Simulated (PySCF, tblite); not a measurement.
# C5H8FOSe radical: geometry, infrared bands and EPR parameters

Wanted: the infrared bands and EPR parameters of C5H8FOSe radical (`CC1(C)C[Se@](=O)[C]1F`), by calculation.

The runs use tblite 0.8.0 and PySCF 2.14.0, with density-fitted response routines of our own; the level of theory stands in each step. All values are computed, except where a source is named. Atoms count from 0, in the outputs and in this text.

### Step 1. The molecule as given

16 atoms, charge 0, multiplicity 2; geometry from: force field or distance geometry start.

Bonds of the start (Å): C0–C1 1.54, C1–C2 1.55, C1–C3 1.54, C3–Se4 1.95, Se4–O5 1.65, Se4–C6 1.94, C6–F7 1.39, C6–C1 1.54, C0–H8 1.11, C0–H9 1.11, C0–H10 1.11, C2–H11 1.11, C2–H12 1.10, C2–H13 1.10, C3–H14 1.11, C3–H15 1.10.

### Step 2. Optimising the geometry with GFN2-xTB

What the job is given:

```
{"job": {"kind": "relax", "xc": "GFN2-xTB", "basis": "xTB"}, "charge": 0, "multiplicity": 2}
C     -1.225900    -0.983900     0.487900
C     -0.020900    -0.111700     0.105100
C      1.223900    -0.993700    -0.163700
C     -0.319400     0.855600    -1.048900
Se     0.046300     2.478300    -0.032000
O      1.628900     2.449800    -0.482500
C      0.325900     0.966700     1.147900
F     -0.584000     1.027800     2.194000
H     -2.124000    -0.352300     0.679100
H     -1.023600    -1.574500     1.408200
H     -1.476700    -1.683600    -0.341300
H      1.005200    -1.684700    -1.010400
H      2.089800    -0.363400    -0.421200
H      1.475200    -1.592700     0.728300
H     -1.385600     0.837800    -1.360200
H      0.357300     0.733500    -1.901600
```

Run with:

```sh
> OMP_NUM_THREADS=1 python probes_run.py task.json out
```

This one command runs all jobs of the session in turn.

The program printed:

```text
step      E/eV     max force
  0    -724.49599    2.806
  1    -724.76911    1.530
  2    -724.92296    1.767
  3    -725.01786    1.164
  4    -725.07277    0.428
  5    -725.09283    0.334
  6    -725.11144    0.287
  7    -725.12068    0.238
  8    -725.12892    0.198
  9    -725.13655    0.245
 10    -725.14362    0.213
 11    -725.14820    0.185
 12    -725.15102    0.126
 13    -725.15338    0.120
 14    -725.15575    0.115
 15    -725.15754    0.110
 16    -725.15858    0.093
 17    -725.15922    0.061
 18    -725.15973    0.052
 19    -725.16012    0.053
 20    -725.16040    0.039
 21    -725.16065    0.042
 22    -725.16088    0.038
 23    -725.16107    0.035
 24    -725.16126    0.035
 25    -725.16148    0.049
 26    -725.16174    0.047
 27    -725.16199    0.035
 28    -725.16216    0.033
 29    -725.16229    0.031
 30    -725.16239    0.030
 31    -725.16248    0.026
 32    -725.16258    0.030
 33    -725.16269    0.035
 34    -725.16285    0.044
 35    -725.16305    0.044
 36    -725.16326    0.036
 37    -725.16347    0.037
 38    -725.16369    0.039
 39    -725.16394    0.049
 40    -725.16420    0.038
 41    -725.16446    0.041
 42    -725.16474    0.050
 43    -725.16508    0.068
 44    -725.16547    0.075
 45    -725.16586    0.051
 46    -725.16623    0.048
 47    -725.16669    0.054
 48    -725.16741    0.104
 49    -725.16877    0.161
 50    -725.17116    0.211
 51    -725.17438    0.211
 52    -725.16560    0.682
 53    -725.17955    0.149
 54    -725.18178    0.136
 55    -725.18484    0.139
 56    -725.18710    0.273
 57    -725.18997    0.220
 58    -725.19454    0.107
 59    -725.19824    0.211
 60    -725.20118    0.145
 61    -725.20268    0.121
 62    -725.20405    0.120
 63    -725.20535    0.094
 64    -725.20651    0.076
 65    -725.20754    0.068
 66    -725.20860    0.081
 67    -725.20946    0.069
 68    -725.21014    0.095
 69    -725.21066    0.066
 70    -725.21103    0.054
 71    -725.21135    0.063
 72    -725.21164    0.042
 73    -725.21191    0.039
 74    -725.21213    0.035
 75    -725.21226    0.024
 76    -725.21234    0.021
 77    -725.21241    0.020
 78    -725.21248    0.018
 79    -725.21255    0.019
 80    -725.21261    0.020
 81    -725.21268    0.021
 82    -725.21274    0.019
 83    -725.21282    0.020
 84    -725.21291    0.030
 85    -725.21302    0.031
 86    -725.21315    0.028
 87    -725.21326    0.020
 88    -725.21333    0.022
 89    -725.21337    0.024
 90    -725.21341    0.023
 91    -725.21347    0.022
 92    -725.21353    0.021
 93    -725.21357    0.018
 94    -725.21360    0.014
 95    -725.21363    0.015
 96    -725.21367    0.015
 97    -725.21371    0.012
 98    -725.21373    0.010
 99    -725.21374    0.009
```

Hardware: 1 thread of Arm Neoverse V1, shared host.

The steps of the relaxation: (not every step is listed)

```
step  energy from step 0 (eV)  largest force (eV/Å)
   0                   0.0000                2.8061
   1                  -0.2731                1.5299
   2                  -0.4270                1.7675
   3                  -0.5219                1.1637
   4                  -0.5768                0.4279
   5                  -0.5968                0.3338
   6                  -0.6155                0.2867
   7                  -0.6247                0.2380
   8                  -0.6329                0.1983
  16                  -0.6626                0.0934
  24                  -0.6653                0.0346
  32                  -0.6666                0.0300
  40                  -0.6682                0.0377
  48                  -0.6714                0.1041
  56                  -0.6911                0.2726
  64                  -0.7105                0.0759
  72                  -0.7156                0.0420
  80                  -0.7166                0.0200
  88                  -0.7173                0.0216
  94                  -0.7176                0.0142
  95                  -0.7176                0.0152
  96                  -0.7177                0.0154
  97                  -0.7177                0.0122
  98                  -0.7177                0.0102
  99                  -0.7178                0.0087
```

Distances of close pairs at the start and the end, largest changes first:

```
  bond  before (Å)  after (Å)  change (Å)
 C6–F7       1.388      1.336      -0.052
C3–Se4       1.950      2.000      +0.050
Se4–O5       1.646      1.595      -0.050
 C1–C6       1.540      1.505      -0.035
C2–H11       1.115      1.088      -0.027
 C0–H8       1.114      1.089      -0.026
C0–H10       1.114      1.088      -0.026
 C0–H9       1.112      1.088      -0.024
```

The final coordinates are the input of the step that follows.

### Step 3. Harmonic vibrations with GFN2-xTB

What the job is given:

```
{"job": {"kind": "ir", "xc": "GFN2-xTB", "basis": "xTB"}, "charge": 0, "multiplicity": 2}
C     -1.279454    -0.840747     0.489300
C      0.031326    -0.167204     0.074745
C      1.123365    -1.217671    -0.135962
C     -0.159431     0.765499    -1.135671
Se    -0.305872     2.403462     0.002513
O      0.850050     3.428832    -0.394619
C      0.436470     0.917318     1.036027
F      0.218951     0.760345     2.344786
H     -2.071918    -0.101735     0.594325
H     -1.156609    -1.352702     1.441030
H     -1.574829    -1.568910    -0.263210
H      0.842086    -1.888122    -0.944779
H      2.066467    -0.738280    -0.385606
H      1.260910    -1.801636     0.770956
H     -1.025023     0.544152    -1.755058
H      0.735913     0.866342    -1.750190
```

The program printed:

```text
mode    cm-1     km/mol
  1      58.0      1.83
  2     148.1      2.46
  3     184.7     10.38
  4     188.6      0.16
  5     215.7      2.24
  6     224.7      3.66
  7     239.0      5.93
  8     272.8      1.15
  9     294.8      6.22
 10     381.6      5.16
 11     418.9      6.08
 12     499.3     10.75
 13     582.0     23.00
 14     632.5     19.41
 15     764.2     20.78
 16     811.5     10.00
 17     855.6    216.17
 18     937.3      9.97
 19     957.0      1.47
 20     971.2      3.39
 21    1003.4     20.60
 22    1016.7      1.23
 23    1096.2      9.06
 24    1159.6    148.01
 25    1201.4     39.77
 26    1219.1     15.76
 27    1249.8     59.29
 28    1393.8      8.25
 29    1399.7      5.16
 30    1414.6      2.41
 31    1477.3      2.61
 32    1482.8      1.81
 33    1489.4      5.61
 34    1495.9      8.31
 35    2979.1      3.10
 36    3015.5      6.17
 37    3025.2     26.02
 38    3028.8     12.12
 39    3037.2     29.25
 40    3040.8      3.34
 41    3045.0     23.51
 42    3048.0     15.03
```

Hardware: 1 thread of Arm Neoverse V1, shared host.

The strongest bands and the atoms that carry them (share of the mass-weighted mode):

```
cm⁻¹  km/mol                      atoms
 582    23.0           C3 28 %, C6 26 %
 856   216.2          O5 83 %, Se4 16 %
1160   148.0  C6 36 %, F7 19 %, C1 17 %
1201    39.8                    C1 53 %
1250    59.3           C1 44 %, C6 24 %
3025    26.0                    H8 79 %
3037    29.2                   H11 86 %
3045    23.5          H9 56 %, H13 34 %
```

### Step 4. EPR parameters: B3LYP/def2-TZVP-core+pcH-1

Same as in step 3 but for these lines:

```diff
@@ -1,2 +1,2 @@
-{"job": {"kind": "ir", "xc": "GFN2-xTB", "basis": "xTB"}, "charge": 0, "multiplicity": 2}
+{"job": {"kind": "epr", "basis": "pcH-1"}, "charge": 0, "multiplicity": 2}
 C     -1.279454    -0.840747     0.489300
```

Method: UKS B3LYP, def2-TZVP-core on Se, pcH-1 on C F H O, non-relativistic, mean-field spin-orbit, GIAO.

The program printed:

```text
UKS, coarse grid
  cycle   1  E = -2771.59662733  |g| = 1.70e+00
  cycle   2  E = -2767.66403946  |g| = 2.77e+00
  cycle   3  E = -2770.95690743  |g| = 1.46e+00
  cycle   4  E = -2771.85622826  |g| = 3.58e-01
  cycle   5  E = -2771.86909503  |g| = 2.96e-01
  cycle   6  E = -2771.91173225  |g| = 5.14e-02
  cycle   7  E = -2771.91239367  |g| = 3.19e-02
  cycle   8  E = -2771.91271100  |g| = 8.86e-03
  cycle   9  E = -2771.91273920  |g| = 3.89e-03
  cycle  10  E = -2771.91274747  |g| = 9.52e-04
UKS, final grid
  cycle   1  E = -2771.91285426  |g| = 1.75e-03
  cycle   2  E = -2771.91284763  |g| = 4.47e-03
  cycle   3  E = -2771.91285552  |g| = 3.54e-04
  cycle   4  E = -2771.91285557  |g| = 7.36e-05
  cycle   5  E = -2771.91285558  |g| = 4.61e-05
  cycle   6  E = -2771.91285559  |g| = 2.45e-05
E = -2771.91285559 Eh   <S^2> = 0.7545 (exact 0.7500)
g shifts (ppm)      1          2          3
  rmc          -213       -213       -213
  gc             30          2         38
  oz_so        -346       2791       5103
  total        -528       2581       4930
hyperfine (MHz)  atom isotope    a_iso     a_fc   dipolar eigenvalues
    0   13C      24.80      24.80     -3.69     -3.45      7.14
    1   13C     -13.75     -13.77     -4.02     -1.82      5.83
    2   13C      42.02      42.05     -3.59     -3.33      6.92
    3   13C      -0.83      -0.95     -1.39     -0.95      2.34
    4  77Se      -4.01      -1.87    -44.59    -24.21     68.80
    5   17O      -1.50      -1.44    -14.87      4.55     10.31
    6   13C     290.98     290.92    -73.68    -68.76    142.44
    7   19F     179.75     177.66   -238.46   -215.17    453.63
    8    1H      -2.83      -2.84     -3.80     -1.82      5.63
    9    1H      -2.40      -2.40     -3.49     -1.50      4.99
   10    1H      11.52      11.53     -2.71     -1.03      3.74
   11    1H       3.97       3.97     -2.54     -1.73      4.27
   12    1H      -1.58      -1.57     -5.14     -2.20      7.34
   13    1H      -1.76      -1.76     -3.58     -2.26      5.84
   14    1H      -3.59      -3.62     -2.00     -1.62      3.62
   15    1H       0.11       0.07     -2.96     -2.24      5.21
```

Wall time 4.6 min (1 thread of Arm Neoverse V1, shared host); peak memory 1.5 GiB.

Principal g values 2.00179, 2.00490, 2.00725; g(iso) = 2.00465, against 2.00232 for a free electron.

Hyperfine couplings; where a row names several nuclei, a(iso) is their mean (it holds for fast rotation or exchange) and the dipolar term the largest among them:

```
       nuclei  isotope  a(iso) (MHz)  a(iso) (G, at g = 2.0023)  largest dipolar term (MHz)
           C6      13C         291.0                      103.8                       142.4
           F7      19F         179.7                       64.1                       453.6
           C2      13C          42.0                       15.0                         6.9
           C0      13C          24.8                        8.8                         7.1
           C1      13C         -13.8                       -4.9                         5.8
          Se4     77Se          -4.0                       -1.4                        68.8
          H14       1H          -3.6                       -1.3                         3.6
  H8, H9, H10       1H           2.1                        0.7                         5.6
           O5      17O          -1.5                       -0.5                       -14.9
           C3      13C          -0.8                       -0.3                         2.3
H11, H12, H13       1H           0.2                        0.1                         7.3
          H15       1H           0.1                        0.0                         5.2
```

Mulliken spin populations:

C0 0.03; C1 -0.03; C2 0.02; C3 0.01; Se4 0.05; O5 0.02; C6 0.83; F7 0.07; H8 0.00; H9 0.00; H10 0.00; H11 0.00; H12 0.00; H13 0.00; H14 0.00; H15 0.00

In first order the couplings over 0.8 MHz of 19F, 1H give 16 distinct lines over 67.7 G, if the averaged nuclei exchange fast; the same motion can average rows kept apart here too.

Orbitals, density, ELF and potential are computed afterwards from the orbital file.

ELF in a plane through or near 5 of the atoms.

Ten even steps from '0' (0.00) to '9' (0.99):
```
0000000000000000000000000000
0000000000000000000000000000
0000000000000000000000000000
0000000000014630000000000000
0000000000038981000000000000
0000000002369980000000000000
0000000014548950000012200000
0000000136641610000167730000
0000000036658831000378862000
0000000001258353123473574000
0000000000136374342257874100
0000000158756664536624552000
0000000599984212442334110000
0000000599984300278985100000
0000000289843400168996100000
0000000001101300015752000000
0000000000000000000100000000
0000000000000000000000000000
0000000000000000000000000000
0000000000000000000000000000
```
The map spans 12.2 Å across and 9.4 Å up, centred on the molecule. Atoms in the plane (x, y in Å): C1 (-0.2, 0.0), C2 (-1.0, 1.3), Se4 (2.3, -0.7), O5 (3.5, 0.2), H9 (-1.7, -1.4).

On the surface of density 0.002 e/bohr³ the electrostatic potential runs from -2.02 V near O5 to 1.25 V near H14.

The spin density lies nearest to C6 66 %; F7 10 %; Se4 9 %.

### Step 5. Summary of results

| quantity | value |
| --- | --- |
| strongest single infrared mode (GFN2-xTB) | 856 cm⁻¹, 216 km/mol |
| zero-point energy (GFN2-xTB) | 74.3 kcal/mol |
| g(iso) (B3LYP) | 2.00465 |
| ⟨S²⟩ | 0.755 (exact 0.75) |
| largest a(iso) (averaged by class) | 13C on C6, 291.0 MHz |
| potential on the surface of density 0.002 e/bohr³, 1st and 99th percentile | -2.02 V and 1.25 V |

Over 99 steps the energy fell by 0.718 eV; of the close pairs, C6–F7 changed most, 1.388 to 1.336 Å. All 42 modes are real, so the xTB geometry is a minimum. The strongest single mode, at 856 cm⁻¹, moves mainly O5. Unscaled tight-binding wavenumbers are off by several per cent, some by more. Its intensities can rank the bands wrongly. C6 carries the largest spin population, 0.83 e. The isotropic g lies 2.3 ppt above the free-electron value. The hyperfine terms hold no scalar relativity, which the heavier nuclei need. These values are for one conformer; the search (at its own cheap level) found 2 more, at 0.00, 1.96 kcal/mol (those within 0.05 may be mirror or relabelled copies), and measured spectra average over such forms.
